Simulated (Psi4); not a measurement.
# A workflow on Si2H4F2 (SMILES F[SiH2][SiH2]F), part 2 of 2

Psi4 1.11. Earlier steps stand in the parts before.

### Step 5. The doublet anion: the energy at U-wB97X-D/def2-SVPD (density fitting) (run 4)

File job.inp:

```
memory 1600 MB

molecule mol {
  -1 2
  F
  Si 1 1.645997
  Si 2 2.35382 1 109.14541
  F 3 1.645996 2 109.14544 1 74.90429
  H 2 1.486427 1 107.79299 3 121.84906
  H 2 1.488976 5 110.03618 1 -116.86565
  H 3 1.488977 4 107.43038 2 -119.60245
  H 3 1.486428 7 110.03612 4 117.09175
  units angstrom
  symmetry c1
}

set {
  reference uks
}

energy("wb97x-d/def2-SVPD")
```

Command:

```bash
$ psi4 -n 1 job.inp job.out
```

job.out:

```text
[...]
  Running in c1 symmetry.
[...]
  Nuclear repulsion =  219.023063076971283
[...]
  Multiplicity = 2
[...]
  Nalpha       = 26
  Nbeta        = 25
[...]
    Number of basis functions: 126
[...]
   @DF-UKS iter   1:  -780.61880103574947   -6.38515e-01   4.63088e-03 DIIS/ADIIS
[...]
   @DF-UKS iter   9:  -780.75970980957675   -1.48206e-07   6.05437e-07 DIIS
[...]
   @S^2 Observed:                7.519210219E-01
[...]
    Orbital Energies [Eh]
    ---------------------
    Alpha Occupied:
       1A    -66.117508     2A    -66.117483     3A    -24.621956
       4A    -24.621946     5A     -5.240384     6A     -5.240333
       7A     -3.591092     8A     -3.591044     9A     -3.588046
      10A     -3.587943    11A     -3.587048    12A     -3.586684
      13A     -1.076035    14A     -1.075466    15A     -0.485492
      16A     -0.445639    17A     -0.362919    18A     -0.357515
      19A     -0.353238    20A     -0.348065    21A     -0.347555
      22A     -0.321629    23A     -0.247350    24A     -0.244973
      25A     -0.180245    26A      0.036588
    Alpha Virtual:
[...]
  @DF-UKS Final Energy:  -780.75970980957675
   => Energetics <=
    Nuclear Repulsion Energy =            219.0230630769712832
    One-Electron Energy =               -1529.3302215614830857
    Two-Electron Energy =                 575.7632011400864940
    DFT Exchange-Correlation Energy =     -46.2130081699309514
    Empirical Dispersion Energy =          -0.0027442952205126
    VV10 Nonlocal Energy =                  0.0000000000000000
    Total Energy =                       -780.7597098095767478
[...]
 Multipole Moments:
 ------------------------------------------------------------------------------------
     Multipole            Electronic (a.u.)      Nuclear  (a.u.)        Total (a.u.)
 ------------------------------------------------------------------------------------
 L = 1.  Multiply by 2.5417464519 to convert [e a0] to [Debye]
 Dipole X            :          3.2232289           -3.1683409            0.0548880
 Dipole Y            :         -1.3800454            1.3565388           -0.0235066
 Dipole Z            :         -3.9751248            3.9074335           -0.0676913
 Magnitude           :                                                    0.0902628
[...]
```

Wall time 23 s (1 thread of AMD EPYC 7R43 (Zen 3), shared host); peak memory 0.92 GiB.

### Step 6. The doublet anion: a structure relaxation at U-wB97X-D/def2-SVPD (density fitting) (run 5)

File job.py:

```python
import psi4

psi4.set_memory('1600 MB')
psi4.set_num_threads(1)
psi4.set_output_file('psi4.out', False)

m = psi4.geometry("""
-1 2
F
Si 1 1.645997
Si 2 2.35382 1 109.14541
F 3 1.645996 2 109.14544 1 74.90429
H 2 1.486427 1 107.79299 3 121.84906
H 2 1.488976 5 110.03618 1 -116.86565
H 3 1.488977 4 107.43038 2 -119.60245
H 3 1.486428 7 110.03612 4 117.09175
symmetry c1
""")

psi4.set_options({
    'basis': 'def2-SVPD',
    'reference': 'uks',
    'geom_maxiter': 50,
})

e, wfn = psi4.optimize('wb97x-d', molecule=m, return_wfn=True)
print('E =', round(e, 9))
m.save_xyz_file('final.xyz', False)
```

Command:

```bash
$ python job.py
```

psi4.out:

```text
[...]
  Running in c1 symmetry.
[...]
  Nuclear repulsion =  219.023063076971283
[...]
  Multiplicity = 2
[...]
  Nalpha       = 26
  Nbeta        = 25
[...]
    Number of basis functions: 126
[...]
   @DF-UKS iter   1:  -780.61880103574947   -6.38515e-01   4.63088e-03 ADIIS/DIIS
[...]
   @DF-UKS iter  10:  -780.79399208787220   -3.38787e-11   7.18959e-09 DIIS
[...]
   @S^2 Observed:                7.514105198E-01
[...]
  @DF-UKS Final Energy:  -780.79399208787220
   => Energetics <=
    Nuclear Repulsion Energy =            214.7156422864700005
    One-Electron Energy =               -1521.0217014579216084
    Two-Electron Energy =                 571.7085620682089484
    DFT Exchange-Correlation Energy =     -46.1938458387086115
    Empirical Dispersion Energy =          -0.0026491459209879
    VV10 Nonlocal Energy =                  0.0000000000000000
    Total Energy =                       -780.7939920878721978
[...]
 Multipole Moments:
 ------------------------------------------------------------------------------------
     Multipole            Electronic (a.u.)      Nuclear  (a.u.)        Total (a.u.)
 ------------------------------------------------------------------------------------
 L = 1.  Multiply by 2.5417464519 to convert [e a0] to [Debye]
 Dipole X            :         -0.0047050            0.0047923            0.0000873
 Dipole Y            :         -3.0424155            3.0973103            0.0548947
 Dipole Z            :         -5.1492936            5.2422017            0.0929081
 Magnitude           :                                                    0.1079137
[...]
  -Total Gradient:
     Atom            X                  Y                   Z
    ------   -----------------  -----------------  -----------------
       1        0.000010010894    -0.000043811225     0.000036034960
       2        0.000134882085    -0.000102745290    -0.000049740906
       3       -0.000134739382     0.000006089799    -0.000113768827
       4       -0.000010088804     0.000052721836    -0.000020864987
       5       -0.000048971804     0.000063466158    -0.000019908800
       6       -0.000027877420     0.000055577484     0.000028143683
       7        0.000027829224    -0.000001992001     0.000062271213
       8        0.000048928066    -0.000048117569     0.000045883175
[...]
```

The script printed:

```text
Optimizer: Optimization complete!
E = -780.793992088
```

It took 5.3 min on 1 thread of AMD EPYC 7R43 (Zen 3), shared host; peak memory 1 GiB.

The path in brief:

```
step  energy from the first frame kept (eV)  largest force (eV/Å)
   0                                 0.0000                2.5550
   1                                -0.4452                1.3856
   2                                -0.6037                0.2422
   3                                -0.7022                0.2723
   4                                -0.8159                0.1591
   5                                -0.9034                0.2266
   6                                -0.9299                0.1371
   7                                -0.9321                0.0721
   8                                -0.9326                0.0236
   9                                -0.9329                0.0091
```

After the run. Bond lengths: F1–Si2 1.721 Å, Si2–Si3 2.259 Å, Si3–F4 1.721 Å, Si2–H5 1.504 Å, Si2–H6 1.504 Å, Si3–H7 1.504 Å, Si3–H8 1.504 Å. Some angles: F1–Si2–Si3 120.6°, Si2–Si3–F4 120.6°, F1–Si2–H5 98.4°, F1–Si2–H6 98.4°, Si3–Si2–H5 112.7°, Si3–Si2–H6 112.6°, Si2–Si3–H7 112.6°, Si2–Si3–H8 112.7°, F4–Si3–H7 98.4°, F4–Si3–H8 98.4°.

### Step 7. What came out

What follows sums up all 2 parts.

```
                                                               quantity          value
                      run 1, wB97X-D/def2-SVPD: total energy at the end  -780.79125 Eh
                                run 1, wB97X-D/def2-SVPD: dipole moment         2.30 D
                                  run 1, wB97X-D/def2-SVPD: HOMO energy      -10.47 eV
                                  run 1, wB97X-D/def2-SVPD: LUMO energy        0.73 eV
                                run 1, wB97X-D/def2-SVPD: HOMO–LUMO gap       11.20 eV
                            run 1, wB97X-D/def2-SVPD: dispersion energy   -7.21 kJ/mol
                                    doublet cation, run 2: total energy  -780.39066 Eh
              doublet cation, run 2: HOMO energy (highest over α and β)      -17.69 eV
               doublet cation, run 2: LUMO energy (lowest over α and β)      -11.31 eV
                               doublet cation, run 2: dispersion energy   -7.21 kJ/mol
                                            doublet cation, run 2: ⟨S²⟩          0.754
                         doublet cation, run 3: total energy at the end  -780.42555 Eh
              doublet cation, run 3: HOMO energy (highest over α and β)      -15.75 eV
               doublet cation, run 3: LUMO energy (lowest over α and β)       -9.03 eV
                               doublet cation, run 3: dispersion energy   -7.46 kJ/mol
                                            doublet cation, run 3: ⟨S²⟩          0.752
                                     doublet anion, run 4: total energy  -780.75971 Eh
               doublet anion, run 4: HOMO energy (highest over α and β)        1.00 eV
                doublet anion, run 4: LUMO energy (lowest over α and β)        5.66 eV
                                doublet anion, run 4: dispersion energy   -7.21 kJ/mol
                                             doublet anion, run 4: ⟨S²⟩          0.752
                          doublet anion, run 5: total energy at the end  -780.79399 Eh
               doublet anion, run 5: HOMO energy (highest over α and β)       -0.48 eV
                doublet anion, run 5: LUMO energy (lowest over α and β)        4.91 eV
                                doublet anion, run 5: dispersion energy   -6.96 kJ/mol
                                             doublet anion, run 5: ⟨S²⟩          0.751
 adiabatic electron affinity (to the doublet anion, no zero-point term)       0.075 eV
adiabatic ionisation energy (to the doublet cation, no zero-point term)       9.951 eV
```

**Reading.** The adiabatic electron affinity (to the doublet anion, no zero-point term) is 0.07 eV (1.7 kcal/mol). The adiabatic ionisation energy (to the doublet cation, no zero-point term) is 9.95 eV (229 kcal/mol). The optimisation (run 1, wB97X-D/def2-SVPD) took 7 steps and changed the energy by -0.058 eV. The optimisation (doublet cation, run 3) took 10 steps and changed the energy by -0.949 eV. The HOMO (doublet anion, run 4) lies at positive energy, 1.00 eV; only total energies tell whether the electron is bound. The optimisation (doublet anion, run 5) took 10 steps and changed the energy by -0.933 eV.
